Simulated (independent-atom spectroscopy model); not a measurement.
**Al2O3: spectra and optical constants from atomic data**

Ahead of a measurement on Al2O3, estimate its attenuation of X-rays, its thin-foil X-ray spectrum, its core-loss edges and its X-ray refractive index.

Program: independent-atom spectroscopy model, version 2. Model: independent atoms, textbook formulas over atomic cross sections; no chemical shifts or fine structure; level and line energies, yields and scattering factors come from tables. All values are calculated, but those marked as tabulated.

### Step 1. Composition and density

- formula: Al2O3
- density: 3.95 g/cm³ (nominal)
- molar mass: 101.96 g/mol
- atoms per volume: 116.7 per nm³

```
element  atoms (%)  mass (%)
     Al       40.0      52.9
      O       60.0      47.1
```

### Step 2. Mass attenuation

Model: mass attenuation by the mixture rule over the Elam, Ravel and Sieber tables (photoabsorption, coherent and incoherent scattering); narrow-beam half-value layer.

Settings:

```json
{
  "elements": ["Al", "O"],
  "counts": [2, 3],
  "density": 3.95,
  "photon_energy": [4.8, 5, 17.48, 40, 59.54, 80, 150, 200, 268.0, 774.0]
}
```

Units: density in g/cm³, photon_energy in keV.

Values from the result record (blanks as "-"):

```text
{
  "status": "converged",
  "mass_attenuation [cm^2/g]": [140.28, 124.89, 3.2618, 0.42247, 0.23874, 0.1858, 0.13702, 0.12295, 0.11018, 0.070632],
  "half_value_layer [mm]": [0.012509, 0.014051, 0.53799, 4.1536, 7.3504, 9.4445, 12.807, 14.272, 15.927, 24.844],
  "photo_share [%]": [99.296, 99.233, 89.886, 51.01, 25.129, 12.421, 2.211, 0.98618, 0.44331, 0.039094],
  "coherent_share [%]": [0.65053, 0.70564, 5.7934, 12.173, 10.724, 8.0254, 3.304, 2.1032, 1.3198, 0.24978],
  "incoherent_share [%]": [0.05323, 0.061723, 4.3205, 36.817, 64.147, 79.554, 94.485, 96.911, 98.237, 99.711]
}
```

With the share that passes 1 mm:

```
energy (keV)  μ/ρ (cm²/g)  μ (1/cm)  half-value layer (mm)  through 1 mm
       4.800          140       554                 0.0125       < 1e-13
       5.000          125       493                 0.0141       < 1e-13
       17.48         3.26      12.9                  0.538          0.28
       40.00        0.422      1.67                   4.15          0.85
       59.54        0.239     0.943                   7.35          0.91
       80.00        0.186     0.734                   9.44          0.93
       150.0        0.137     0.541                   12.8          0.95
       200.0        0.123     0.486                   14.3          0.95
       268.0        0.110     0.435                   15.9          0.96
       774.0       0.0706     0.279                   24.8          0.97
```

### Step 3. X-ray lines from a thin foil

Model: thin-foil X-ray emission: photons = atoms x relativistic binary-encounter-Bethe cross section (averaged denominator) with Coster-Kronig feeding x tabulated yield and branching; no absorption or detector response; main K, L (from Ca) and M (from Gd) lines over 0.5 percent, close pairs merged.

Settings:

```json
{
  "elements": ["Al", "O"],
  "counts": [2, 3],
  "density": 3.95,
  "beam_energy": 120.0,
  "range_end": 40
}
```

Units: density in g/cm³, beam_energy in keV, range_end in keV.

Values from the result record (blanks as "-"):

```text
{
  "status": "converged",
  "line_element": ["O", "Al", "Al"],
  "line_name": ["Ka1+2", "Ka1+2", "Kb1+3"],
  "line_energy [keV]": [0.5249, 1.4867, 1.5541],
  "line_intensity [% of strongest]": [96.295, 100.0, 1.3212]
}
```

Spectrum (EDX); heights are relative areas.

```
O Kα1+2 0.5249      96.3 ###############################
Al Kα1+2 1.487       100 ################################
Al Kβ1+3 1.554      1.32
```
(% of the strongest)

### Step 4. Core-loss edges

Model: core-loss signal of a thin specimen = atoms x partial cross section (first Born, Dirac-Hartree-Slater continuum), each subshell from its own tabulated edge; single scattering, no white lines; K, p, d and f edges from 35 to 3200 eV, the lower partner alone where a pair is split widely.

Settings:

```json
{
  "elements": ["Al", "O"],
  "counts": [2, 3],
  "density": 3.95,
  "beam_energy": 100,
  "collection_angle": 50,
  "window": 200
}
```

Units: density in g/cm³, beam_energy in keV, collection_angle in mrad, window in eV.

Values from the result record (blanks as "-"):

```text
{
  "status": "converged",
  "edge_element": ["Al", "O", "Al"],
  "edge_name": ["L23", "K", "K"],
  "edge_energy [eV]": [72.5, 532.0, 1559.0],
  "edge_cross_section [b]": [252990.0, 4599.4, 470.52],
  "edge_signal [% of strongest]": [100.0, 2.7271, 0.18599]
}
```

Spectrum (EELS), without widths or background.

```
Al L23 72.50       100 ################################
   O K 532.0      2.73 ###############
   Al K 1559     0.186 ###
```
(bars on a logarithmic scale, % of the strongest)

### Step 5. X-ray refractive index

Model: refractive index n = 1 - delta + i beta from Henke atomic scattering factors, independent atoms (rough under about 100 eV); 1/e length of the intensity, critical angle sqrt(2 delta) where beta is under 0.3 delta.

Settings:

```json
{
  "elements": ["Al", "O"],
  "counts": [2, 3],
  "density": 3.95,
  "photon_energy": [90.3, 91.84, 151.0, 1486.7, 2200.0, 6403.8, 8047.8, 11800.0, 12398.4, 17479.3, 22162.9]
}
```

Units: density in g/cm³, photon_energy in eV.

Values from the result record (blanks as "-"):

```text
{
  "status": "converged",
  "delta": [0.032355, 0.031968, 0.022062, 0.00032348, 0.00016818, 1.9924e-05, 1.2564e-05, 5.8145e-06, 5.2642e-06, 2.6413e-06, 1.6409e-06],
  "beta": [0.039704, 0.038801, 0.017003, 2.5292e-05, 2.1211e-05, 3.5828e-07, 1.4512e-07, 3.1424e-08, 2.5746e-08, 6.384e-09, 2.4039e-09],
  "attenuation_length [um]": [0.027519, 0.027687, 0.038428, 2.6239, 2.1143, 43.003, 84.479, 266.08, 309.08, 884.18, 1851.9],
  "critical_angle [deg]": ["-", "-", "-", 1.4573, 1.0508, 0.36168, 0.28721, 0.19539, 0.18591, 0.13169, 0.10379],
  "electron_density [1/A^3]": 1.1667
}
```

The same by photon energy:

```
energy (eV)   λ (nm)         δ         β     β/δ  1/e length (μm)
     90.300    13.73    0.0324    0.0397     1.2           0.0275
     91.840    13.50    0.0320    0.0388     1.2           0.0277
     151.00    8.211    0.0221    0.0170    0.77           0.0384
     1486.7   0.8340  3.23e-04  2.53e-05   0.078             2.62
     2200.0   0.5636  1.68e-04  2.12e-05    0.13             2.11
     6403.8   0.1936  1.99e-05  3.58e-07   0.018             43.0
     8047.8   0.1541  1.26e-05  1.45e-07   0.012             84.5
      11800   0.1051  5.81e-06  3.14e-08  0.0054              266
      12398   0.1000  5.26e-06  2.57e-08  0.0049              309
      17479  0.07093  2.64e-06  6.38e-09  0.0024              884
      22163  0.05594  1.64e-06  2.40e-09  0.0015             1850
```

### Step 6. What came out

```
                               quantity                value
half-value layer at 4.800 and 774.0 keV   0.0125 and 24.8 mm
               strongest thin-foil line  Al Kα1+2, 1.487 keV
                    strongest loss edge     Al L23, 72.50 eV
                       δ, β at 22163 eV   1.64e-06, 2.40e-09
                 1/e length at 22163 eV              1850 μm
                   critical angle there               0.104°
```

In words: Compton scattering overtakes photoabsorption between 40.00 and 59.54 keV. The strongest feature of the thin-foil spectrum is Al Kα1+2 at 1.487 keV. With 40 % of the atoms, Al carries 51 % of the listed signal. O Kα1+2 follows closely at 96 %. In the loss spectrum the strongest is Al L23 at 72.50 eV; Al gives 97 % of the summed signal with 40 % of the atoms. The 1/e length at 22163 eV is 67000 times that at 90.30 eV. Bonding is absent from the model, so shifts and fine structure near edges are missing.
